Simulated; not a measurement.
**C3H9BO: geometry optimisation**

What geometry does C3H9BO take? The task is a geometry optimisation, for C3H9BO. SMILES: CBCOC.

Program: an electronic-structure code, driven from Python. Level of theory: PBE0/def2-SVP. These are calculated values, not measurements.

## (1) Starting point

Bond lengths: C1–B2 1.563 Å, B2–C3 1.580 Å, C3–O4 1.364 Å, O4–C5 1.381 Å, C1–H6 1.182 Å, C1–H7 1.114 Å, C1–H8 1.053 Å, B2–H9 1.207 Å, C3–H10 1.086 Å, C3–H11 1.151 Å, C5–H12 1.089 Å, C5–H13 1.070 Å, C5–H14 1.079 Å. Angles (14 of 22 angles, heavy atoms first): C1–B2–C3 121.2°, B2–C3–O4 114.3°, C3–O4–C5 115.0°, C1–B2–H9 119.2°, C3–B2–H9 119.6°, B2–C1–H6 107.0°, B2–C1–H7 109.6°, B2–C1–H8 113.6°, B2–C3–H10 108.6°, B2–C3–H11 105.8°, O4–C3–H10 112.2°, O4–C3–H11 107.1°, O4–C5–H12 110.6°, O4–C5–H13 106.4°.

No structure file is read: the coordinates are typed or built in the script.

## (2) The script

opt.py reads:

```python
"""Relax the C3H9BO molecule."""

import dft
import numpy as np


def main() -> None:
    geometry_ang = [
        ("C", [-1.7202, 0.922, 0.9799]),
        ("B", [-0.3339, 1.3847, 0.4252]),
        ("C", [0.661, 0.3583, -0.249]),
        ("O", [0.2141, -0.93, -0.265]),
        ("C", [1.065, -1.8367, -0.8667]),
        ("H", [-2.5451, 1.5579, 0.4215]),
        ("H", [-1.8066, 1.2076, 2.0535]),
        ("H", [-1.9192, -0.0991, 0.82]),
        ("H", [-0.0015, 2.5368, 0.5604]),
        ("H", [0.911, 0.7185, -1.2425]),
        ("H", [1.6155, 0.3784, 0.3942]),
        ("H", [0.6351, -2.8366, -0.8466]),
        ("H", [1.9542, -1.8583, -0.2718]),
        ("H", [1.2575, -1.5326, -1.8844]),
    ]
    system = dft.Crystal.molecule()
    for symbol, xyz in geometry_ang:
        system = system.atom(symbol, xyz)

    model = system.calculation().basis(gaussian="def2-SVP").functional("PBE0")
    symbols = [site.symbol for site in system.cartesian_sites]
    start = np.array([site.position_ang for site in system.cartesian_sites], dtype=float)
    report = model.relax(force_tolerance=0.01).run(threads=1, pin="off").report
    end = np.array(report["positions_ang"])

    print(f"E = {report['free_energy_ev']:.6f} eV = {report['free_energy_ev'] / 27.211386246:.7f} Ha")
    print("converged:", report["converged"], " doubts:", report["published_state_doubts"] or "none")

    print("bond        before    after (A)")
    for i, j in [(0, 1), (0, 5), (0, 6), (0, 7), (1, 2), (1, 8), (2, 3), (2, 9), (2, 10), (3, 4), (4, 11), (4, 12), (4, 13)]:
        d0, d1 = (np.linalg.norm(xyz[i] - xyz[j]) for xyz in (start, end))
        print(f"{symbols[i]}{i}-{symbols[j]}{j}".ljust(10), f"{d0:8.4f} {d1:8.4f}")


if __name__ == "__main__":
    main()
```

## (3) The calls as engine input

The engine receives this input:

```yaml
crystal:
  periodic: [false, false, false]
  atoms:
    - { symbol: C, position_ang: [-1.7202, 0.922, 0.9799] }
    - { symbol: B, position_ang: [-0.3339, 1.3847, 0.4252] }
    - { symbol: C, position_ang: [0.661, 0.3583, -0.249] }
    - { symbol: O, position_ang: [0.2141, -0.93, -0.265] }
    - { symbol: C, position_ang: [1.065, -1.8367, -0.8667] }
    - { symbol: H, position_ang: [-2.5451, 1.5579, 0.4215] }
    - { symbol: H, position_ang: [-1.8066, 1.2076, 2.0535] }
    - { symbol: H, position_ang: [-1.9192, -0.0991, 0.82] }
    - { symbol: H, position_ang: [-0.0015, 2.5368, 0.5604] }
    - { symbol: H, position_ang: [0.911, 0.7185, -1.2425] }
    - { symbol: H, position_ang: [1.6155, 0.3784, 0.3942] }
    - { symbol: H, position_ang: [0.6351, -2.8366, -0.8466] }
    - { symbol: H, position_ang: [1.9542, -1.8583, -0.2718] }
    - { symbol: H, position_ang: [1.2575, -1.5326, -1.8844] }
basis:
  gaussian:
    orbitals: def2-SVP
hamiltonian:
  xc: pbe0
relax:
  f_tol: 0.01
```

## (4) Running it

On the command line:

```console
> python opt.py
```

The log of the run:

```text
E = -5968.919600 eV = -219.3537494 Ha
converged: True  doubts: none
bond        before    after (A)
C0-B1        1.5632   1.5557
C0-H5        1.1818   1.1099
C0-H6        1.1143   1.1003
C0-H7        1.0525   1.0990
B1-C2        1.5805   1.5646
B1-H8        1.2067   1.2154
C2-O3        1.3637   1.3975
C2-H9        1.0859   1.1164
C2-H10       1.1512   1.1173
O3-C4        1.3814   1.3907
C4-H11       1.0886   1.0997
C4-H12       1.0701   1.1095
C4-H13       1.0795   1.1095
```

Wall time 76 s (1 thread of Intel Xeon 6975P-C (Granite Rapids), shared host); peak memory 0.33 GiB.

Lines on the test bed's own set-up are left out of the output.

## (5) What the engine kept of the run

The report of the run holds:

```tsv
item	value
SCF cycles in all	182
orbitals	115
total energy (eV)	-5968.91960
```

## (6) Path of the relaxation

Relaxation path:

| step | E - E(step 1) (eV) | largest force component (eV/Å) |
| --- | --- | --- |
| 1 | 0.0000 | 2.9510 |
| 2 | -0.2956 | 0.8512 |
| 3 | -0.3145 | 0.3977 |
| 4 | -0.3237 | 0.1354 |
| 5 | -0.3248 | 0.0861 |
| 6 | -0.3254 | 0.0366 |
| 7 | -0.3256 | 0.0141 |
| 8 | -0.3257 | 0.0185 |
| 9 | -0.3258 | 0.0805 |
| 10 | -0.3260 | 0.0436 |
| 11 | -0.3266 | 0.0074 |
| 12 | -0.3156 | 0.4746 |
| 13 | -0.3270 | 0.0163 |
| 14 | -0.3263 | 0.1522 |
| 15 | -0.3221 | 0.2373 |
| 16 | -0.3272 | 0.0306 |
| 17 | -0.3274 | 0.0356 |
| 18 | -0.3270 | 0.0880 |
| 19 | -0.3275 | 0.0135 |
| 20 | -0.3276 | 0.0097 |
| 21 | -0.3277 | 0.0124 |
| 22 | -0.3277 | 0.0090 |
| 23 | -0.3277 | 0.0052 |

Step 1 is the start. Steps 12, 14, 15, 18 were tried and not accepted.

Before: Bond lengths: C1–B2 1.563 Å, B2–C3 1.580 Å, C3–O4 1.364 Å, O4–C5 1.381 Å, C1–H6 1.182 Å, C1–H7 1.114 Å, C1–H8 1.053 Å, B2–H9 1.207 Å, C3–H10 1.086 Å, C3–H11 1.151 Å, C5–H12 1.089 Å, C5–H13 1.070 Å, C5–H14 1.079 Å. Angles (14 of 22 angles, heavy atoms first): C1–B2–C3 121.2°, B2–C3–O4 114.3°, C3–O4–C5 115.0°, C1–B2–H9 119.2°, C3–B2–H9 119.6°, B2–C1–H6 107.0°, B2–C1–H7 109.6°, B2–C1–H8 113.6°, B2–C3–H10 108.6°, B2–C3–H11 105.8°, O4–C3–H10 112.2°, O4–C3–H11 107.1°, O4–C5–H12 110.6°, O4–C5–H13 106.4°.

After: Bond lengths: C1–B2 1.556 Å, B2–C3 1.565 Å, C3–O4 1.397 Å, O4–C5 1.391 Å, C1–H6 1.110 Å, C1–H7 1.100 Å, C1–H8 1.099 Å, B2–H9 1.215 Å, C3–H10 1.116 Å, C3–H11 1.117 Å, C5–H12 1.100 Å, C5–H13 1.110 Å, C5–H14 1.109 Å. Angles (14 of 22 angles, heavy atoms first): C1–B2–C3 123.3°, B2–C3–O4 114.3°, C3–O4–C5 113.9°, C1–B2–H9 120.9°, C3–B2–H9 115.7°, B2–C1–H6 104.8°, B2–C1–H7 114.2°, B2–C1–H8 113.5°, B2–C3–H10 108.0°, B2–C3–H11 107.2°, O4–C3–H10 111.6°, O4–C3–H11 111.7°, O4–C5–H12 108.2°, O4–C5–H13 112.1°.

## (7) What came out

| quantity | value |
| --- | --- |
| total energy | -5968.9196 eV |
| dipole moment | 0.92 D |
| moves of the relaxation | 18 |
| energy gained | 0.328 eV |
| last largest force component | 0.0052 eV/Å |

In words: The relaxation took 18 moves; the largest shift is 0.422 Å, of atom 7 (H). The end point is the stationary point reached from this start; no frequency run checks that it is a minimum, and the basis set is modest.
